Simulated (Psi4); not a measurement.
# PbS (SMILES [S][Pb]) at FNO-MP4/def2-SV(P) (core potential, occ tolerance 1e-05)

What is the energy change on altering one bond length of PbS at FNO-MP4/def2-SV(P) (core potential, occ tolerance 1e-05)? 

Program for the calculation: Psi4 1.11.

**1. The structure to begin with**

PbS has 2 atoms, charge 0, and is taken as a singlet. SMILES: `[S][Pb]`. Geometry: the measured bond length.

Bond lengths: S1–Pb2 2.287 Å.

**2. Energy and forces at FNO-MP4/def2-SV(P) (core potential, occ tolerance 1e-05)**

The input, input.json:

```json
{
 "schema_name": "qcschema_input",
 "schema_version": 1,
 "molecule": {
  "schema_name": "qcschema_molecule",
  "schema_version": 2,
  "symbols": ["S", "Pb"],
  "geometry": [0.0, 0.0, 0.0, 0.0, 0.0, 4.32154475],
  "molecular_charge": 0,
  "molecular_multiplicity": 1,
  "fix_symmetry": "c1",
  "fix_com": true,
  "fix_orientation": true
 },
 "driver": "gradient",
 "model": {
  "method": "fno-mp4",
  "basis": "def2-SV(P)"
 },
 "keywords": {
  "scf_type": "pk",
  "occ_tolerance": 1e-05
 }
}
```

Started as:

```sh
$ psi4 --qcschema input.json -n 1 --memory 1600MB
```

stdout:

```text
[...]
    !!!  WARNING: ECP capability is in beta. Please check occupations closely.  !!!
[...]
  Running in c1 symmetry.
[...]
  Nuclear repulsion =   81.452355665181983
[...]
  Multiplicity = 1
[...]
  Nalpha       = 19
  Nbeta        = 19
[...]
    Number of basis functions: 44
[...]
   @RHF iter   1:  -589.15153642186738   -1.80610e+00   8.19566e-03 DIIS/ADIIS
[...]
      * MP2 total energy:                   -589.508598556696
[...]
      * MP2 total energy:                   -589.508598556696
[...]
      * MP3 total energy:                   -589.515092366507
[...]
   @RHF iter  16:  -589.26961002514736   -1.13687e-13   5.84694e-11 DIIS
[...]
    Orbital Energies [Eh]
    ---------------------
    Doubly Occupied:
       1A    -91.872437     2A     -8.906117     3A     -6.592953
       4A     -6.591028     5A     -6.591028     6A     -6.207448
       7A     -3.893310     8A     -3.893310     9A     -3.885543
      10A     -1.120075    11A     -1.115196    12A     -1.115196
      13A     -1.107810    14A     -1.107810    15A     -0.861763
      16A     -0.582993    17A     -0.340997    18A     -0.331678
      19A     -0.331678
[...]
  @RHF Final Energy:  -589.26961002514736
   => Energetics <=
    Nuclear Repulsion Energy =             81.4702615854059644
    One-Electron Energy =               -1048.5830030789725242
    Two-Electron Energy =                 377.8431314684191875
    Total Energy =                       -589.2696100251473581
[...]
 Multipole Moments:
 ------------------------------------------------------------------------------------
     Multipole            Electronic (a.u.)      Nuclear  (a.u.)        Total (a.u.)
 ------------------------------------------------------------------------------------
 L = 1.  Multiply by 2.5417464519 to convert [e a0] to [Debye]
 Dipole X            :         -0.0000000            0.0000000           -0.0000000
 Dipole Y            :          0.0000000            0.0000000            0.0000000
 Dipole Z            :        -93.2489337           95.0843723            1.8354385
 Magnitude           :                                                    1.8354385
[...]
      * MP2 total energy:                   -589.508583784498
[...]
      * MP2 total energy:                   -589.508583784498
[...]
      * MP3 total energy:                   -589.515081267047
[...]
```

The result, in JSON:

```text
{
 "driver": "gradient",
 "model": {
  "method": "fno-mp4",
  "basis": "def2-SV(P)"
 },
 "success": true,
 "return_result": [0.0, 0.0, 0.03105913038410035, 0.0, 0.0, -0.031059130384100353],
 "properties": {
  "calcinfo_nbasis": 44,
  "calcinfo_nmo": 44,
  "calcinfo_nalpha": 19,
  "calcinfo_nbeta": 19,
  "calcinfo_natom": 2,
  "nuclear_repulsion_energy": 303.5951438429511,
  "return_energy": -589.5397910738347,
  "return_gradient": [0.0, 0.0, 0.03105913038410035, 0.0, 0.0, -0.031059130384100353],
  "mp2_same_spin_correlation_energy": -0.06821869778941256,
  "mp2_opposite_spin_correlation_energy": -0.17077104003075144,
  "mp2_singles_energy": 0.0,
  "mp2_doubles_energy": -0.238989737820164,
  "mp2_correlation_energy": -0.238989737820164,
  "mp2_total_energy": -589.5085985566958
 }
}
```

It took 8.1 s on 1 thread of Intel Xeon Platinum 8488C (Sapphire Rapids), shared host; peak memory 0.25 GiB.

**3. The distorted shape, same level**

The input, pbs.xyz:

```xyz
2
PbS
S     -0.115598    -0.003537     0.114833
Pb    -0.052366     0.073136     2.521935
```

The input, pbs_ase.py:

```python
import numpy as np
from ase.calculators.psi4 import Psi4
from ase.io import read

atoms = read('pbs.xyz')
calc = Psi4(atoms=atoms, method='fno-mp4', basis='def2-SV(P)', memory='1600MB', num_threads=1, charge=0, multiplicity=1, label='psi4-calc')
calc.psi4.set_options({'scf_type': 'pk', 'occ_tolerance': 1e-05})
atoms.calc = calc

forces = atoms.get_forces()
print(f'energy: {atoms.get_potential_energy():.6f} eV')
print('forces / eV A^-1')
print(np.round(forces, 5))
```

Started as:

```sh
$ python pbs_ase.py
```

psi4-calc.dat:

```text
[...]
    !!!  WARNING: ECP capability is in beta. Please check occupations closely.  !!!
[...]
  Running in c1 symmetry.
[...]
  Nuclear repulsion =   77.317794210419464
[...]
  Multiplicity = 1
[...]
  Nalpha       = 19
  Nbeta        = 19
[...]
    Number of basis functions: 44
[...]
   @RHF iter   1:  -589.12443851839760   -1.76409e+00   8.41225e-03 DIIS/ADIIS
[...]
      * MP2 total energy:                   -589.506845104408
[...]
      * MP2 total energy:                   -589.506845104408
[...]
      * MP3 total energy:                   -589.510751592760
[...]
   @RHF iter  15:  -589.26375032418321    0.00000e+00   8.20466e-11 DIIS
[...]
    Orbital Energies [Eh]
    ---------------------
    Doubly Occupied:
       1A    -91.869728     2A     -8.900450     3A     -6.587095
       4A     -6.585556     5A     -6.585556     6A     -6.215441
       7A     -3.901539     8A     -3.901539     9A     -3.892315
      10A     -1.123406    11A     -1.123406    12A     -1.119646
      13A     -1.114009    14A     -1.114009    15A     -0.843517
      16A     -0.588399    17A     -0.335503    18A     -0.317399
      19A     -0.317399
[...]
  @RHF Final Energy:  -589.26375032418321
   => Energetics <=
    Nuclear Repulsion Energy =             77.3339282609337175
    One-Electron Energy =               -1040.3235368148602902
    Two-Electron Energy =                 373.7258582297434373
    Total Energy =                       -589.2637503241830927
[...]
 Multipole Moments:
 ------------------------------------------------------------------------------------
     Multipole            Electronic (a.u.)      Nuclear  (a.u.)        Total (a.u.)
 ------------------------------------------------------------------------------------
 L = 1.  Multiply by 2.5417464519 to convert [e a0] to [Debye]
 Dipole X            :          1.3623687           -1.3065632            0.0558055
 Dipole Y            :          1.6519625           -1.5842947            0.0676678
 Dipole Z            :         51.8623535          -49.7379632            2.1243903
 Magnitude           :                                                    2.1262002
[...]
      * MP2 total energy:                   -589.506870941586
[...]
      * MP2 total energy:                   -589.506870941586
[...]
      * MP3 total energy:                   -589.510826879608
[...]
```

On the terminal:

```text
energy: -16042.264460 eV
forces / eV A^-1
[[ 0.00711  0.00862  0.27063]
 [-0.00711 -0.00862 -0.27063]]
```

Run time: 8.7 s. Hardware: 1 thread of Intel Xeon Platinum 8488C (Sapphire Rapids), shared host; peak memory 0.25 GiB.

**4. What came out**

At FNO-MP4/def2-SV(P) (core potential, occ tolerance 1e-05):

| quantity | value |
| --- | --- |
| first shape: total energy | -589.53979 Eh |
| first shape: correlation energy | -270.2 mEh |
| first shape: largest force on an atom | 1.597 eV/Å |
| distorted shape: total energy | -589.54235 Eh |
| distorted shape: correlation energy | -278.6 mEh |
| distorted shape: largest force on an atom | 0.271 eV/Å |
| energy change with the S1–Pb2 bond stretched from 2.287 to 2.409 Å | -0.070 eV |

What this shows: With the S1–Pb2 bond stretched from 2.287 to 2.409 Å the energy falls by 0.07 eV (6.7 kJ/mol). The first shape isn't relaxed at this level, so the change isn't measured from a minimum. The largest force (first shape) is 1.60 eV/Å: the shape isn't a stationary point for this species at this level.
